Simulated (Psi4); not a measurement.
# AgCl (silver chloride) at B3LYP/def2-TZVPD (core potential, sweep point 8)

What is the vertical electron affinity of AgCl (silver chloride) at B3LYP/def2-TZVPD (core potential, sweep point 8)? The job is set up through a Python script.

The calculation is run with Psi4 1.11.

4 further runs of the same task are left out: 4 set aside as unsound or not needed.

## 1. The system as given

AgCl: 2 atoms, total charge 0, spin state singlet. As SMILES, `[Cl][Ag]`. The coordinates come from a PBE0-D4/def2-TZVP relaxation.

Bond lengths: Cl1–Ag2 2.286 Å.

## 2. A single-point energy at B3LYP/def2-TZVPD (core potential, sweep point 8)

The input, calc.py:

```python
import psi4

psi4.set_memory(1600000000)
psi4.set_num_threads(1)
psi4.core.set_output_file('output.dat', False)

mol = psi4.geometry("""
0 1
Cl     0.987600    -0.377500     0.491000
Ag    -0.958100     0.317400    -0.487000
symmetry c1
""")

psi4.set_options({
    'basis': 'def2-TZVPD',
    'puream': True,
    'scf_type': 'pk',
    'dft_radial_points': 250,
    'dft_spherical_points': 1202,
})

e = psi4.energy("b3lyp")
print('E =', round(e, 9))
```

Run with:

```console
python calc.py
```

output.dat, cut to the lines that bear on the results:

```text
[...]
    !!!  WARNING: ECP capability is in beta. Please check occupations closely.  !!!
[...]
  Running in c1 symmetry.
[...]
  Nuclear repulsion =   74.774855593953035
[...]
  Multiplicity = 1
[...]
  Nalpha       = 18
  Nbeta        = 18
[...]
    Number of basis functions: 86
[...]
   @RKS iter   1:  -607.19210251391178   -2.89505e-01   5.64558e-03 ADIIS/DIIS
[...]
   @RKS iter   9:  -607.30387110731760   -5.19670e-08   6.98712e-07 DIIS
[...]
    Orbital Energies [Eh]
    ---------------------
    Doubly Occupied:
       1A   -101.471618     2A     -9.402802     3A     -7.162208
       4A     -7.156906     5A     -7.156906     6A     -3.774611
       7A     -2.371284     8A     -2.366083     9A     -2.366083
      10A     -0.755430    11A     -0.400710    12A     -0.381235
      13A     -0.381235    14A     -0.367362    15A     -0.367362
      16A     -0.291210    17A     -0.272197    18A     -0.272197
[...]
  @RKS Final Energy:  -607.30387110731760
   => Energetics <=
    Nuclear Repulsion Energy =             74.7748555939530348
    One-Electron Energy =               -1046.3941706211044220
    Two-Electron Energy =                 398.6428110254118451
    DFT Exchange-Correlation Energy =     -34.3273671055779630
    Empirical Dispersion Energy =           0.0000000000000000
    VV10 Nonlocal Energy =                  0.0000000000000000
    Total Energy =                       -607.3038711073176046
[...]
 Multipole Moments:
 ------------------------------------------------------------------------------------
     Multipole            Electronic (a.u.)      Nuclear  (a.u.)        Total (a.u.)
 ------------------------------------------------------------------------------------
 L = 1.  Multiply by 2.5417464519 to convert [e a0] to [Debye]
 Dipole X            :         -0.0000004           -0.0000000           -0.0000004
 Dipole Y            :          0.0000003            0.0000000            0.0000003
 Dipole Z            :        -37.2751157           35.1047150           -2.1704007
 Magnitude           :                                                    2.1704007
[...]
```

Standard output:

```text
E = -607.303871107
```

Run time: 12 s. Hardware: 1 thread of Intel Xeon 6975P-C (Granite Rapids), shared host; peak memory 0.94 GiB.

## 3. The doublet anion

The input, calc.py:

```python
import psi4

psi4.set_memory('1600 MB')
psi4.set_num_threads(1)
psi4.core.set_output_file('psi4.out', False)

molecule = psi4.geometry("""
-1 2
Cl     0.987600    -0.377500     0.491000
Ag    -0.958100     0.317400    -0.487000
units angstrom
symmetry c1
""")

psi4.set_options({
    'basis': 'def2-TZVPD',
    'reference': 'uks',
    'puream': True,
    'scf_type': 'pk',
    'dft_radial_points': 250,
    'dft_spherical_points': 1202,
    'maxiter': 150,
})

E, wfn = psi4.energy('b3lyp', return_wfn=True)
print('E =', round(E, 9))
```

Run with:

```console
python calc.py
```

psi4.out, cut to the lines that bear on the results:

```text
[...]
    !!!  WARNING: ECP capability is in beta. Please check occupations closely.  !!!
[...]
  Running in c1 symmetry.
[...]
  Nuclear repulsion =   74.774855593953035
[...]
  Multiplicity = 2
[...]
  Nalpha       = 19
  Nbeta        = 18
[...]
    Number of basis functions: 86
[...]
   @UKS iter   1:  -607.24168431927217   -3.39087e-01   5.70810e-03 ADIIS/DIIS
[...]
   @UKS iter   9:  -607.36008261389281   -1.73209e-07   8.33356e-07 DIIS
[...]
   @S^2 Observed:                7.514834347E-01
[...]
    Orbital Energies [Eh]
    ---------------------
    Alpha Occupied:
       1A   -101.281284     2A     -9.213397     3A     -6.971728
       4A     -6.968232     5A     -6.968232     6A     -3.537428
       7A     -2.131751     8A     -2.128759     9A     -2.128759
      10A     -0.572714    11A     -0.188101    12A     -0.153005
      13A     -0.153005    14A     -0.131904    15A     -0.131904
      16A     -0.086808    17A     -0.084731    18A     -0.084731
      19A      0.019944
    Alpha Virtual:
      20A      0.144415    21A      0.148424    22A      0.148424
      23A      0.195581    24A      0.195581    25A      0.205259
[...]
  @UKS Final Energy:  -607.36008261389281
   => Energetics <=
    Nuclear Repulsion Energy =             74.7748555939530348
    One-Electron Energy =               -1054.0739169503499397
    Two-Electron Energy =                 406.4139436525327369
    DFT Exchange-Correlation Energy =     -34.4749649100286817
    Empirical Dispersion Energy =           0.0000000000000000
    VV10 Nonlocal Energy =                  0.0000000000000000
    Total Energy =                       -607.3600826138928142
[...]
 Multipole Moments:
 ------------------------------------------------------------------------------------
     Multipole            Electronic (a.u.)      Nuclear  (a.u.)        Total (a.u.)
 ------------------------------------------------------------------------------------
 L = 1.  Multiply by 2.5417464519 to convert [e a0] to [Debye]
 Dipole X            :          0.0000024           -0.0000000            0.0000024
 Dipole Y            :         -0.0000016            0.0000000           -0.0000016
 Dipole Z            :        -35.7962602           35.1047150           -0.6915453
 Magnitude           :                                                    0.6915453
[...]
```

The script printed:

```text
E = -607.360082614
```

It took 18 s on 1 thread of Intel Xeon 6975P-C (Granite Rapids), shared host; peak memory 0.94 GiB.

## 4. What came out

At B3LYP/def2-TZVPD (core potential, sweep point 8):

| quantity | value |
| --- | --- |
| singlet AgCl: total energy | -607.30387 Eh |
| singlet AgCl: dipole moment | 5.52 D |
| singlet AgCl: HOMO energy | -7.41 eV |
| singlet AgCl: LUMO energy | -3.63 eV |
| singlet AgCl: HOMO–LUMO gap | 3.78 eV |
| doublet anion: total energy | -607.36008 Eh |
| doublet anion: HOMO energy (highest over α and β) | 0.54 eV |
| doublet anion: LUMO energy (lowest over α and β) | 2.33 eV |
| doublet anion: ⟨S²⟩ | 0.751 |
| vertical electron affinity (to the doublet anion) | 1.530 eV |

**Reading.** At fixed nuclei the extra electron is bound by 1.53 eV (148 kJ/mol). The HOMO (doublet anion) lies at positive energy, 0.54 eV; only total energies tell whether the electron is bound.
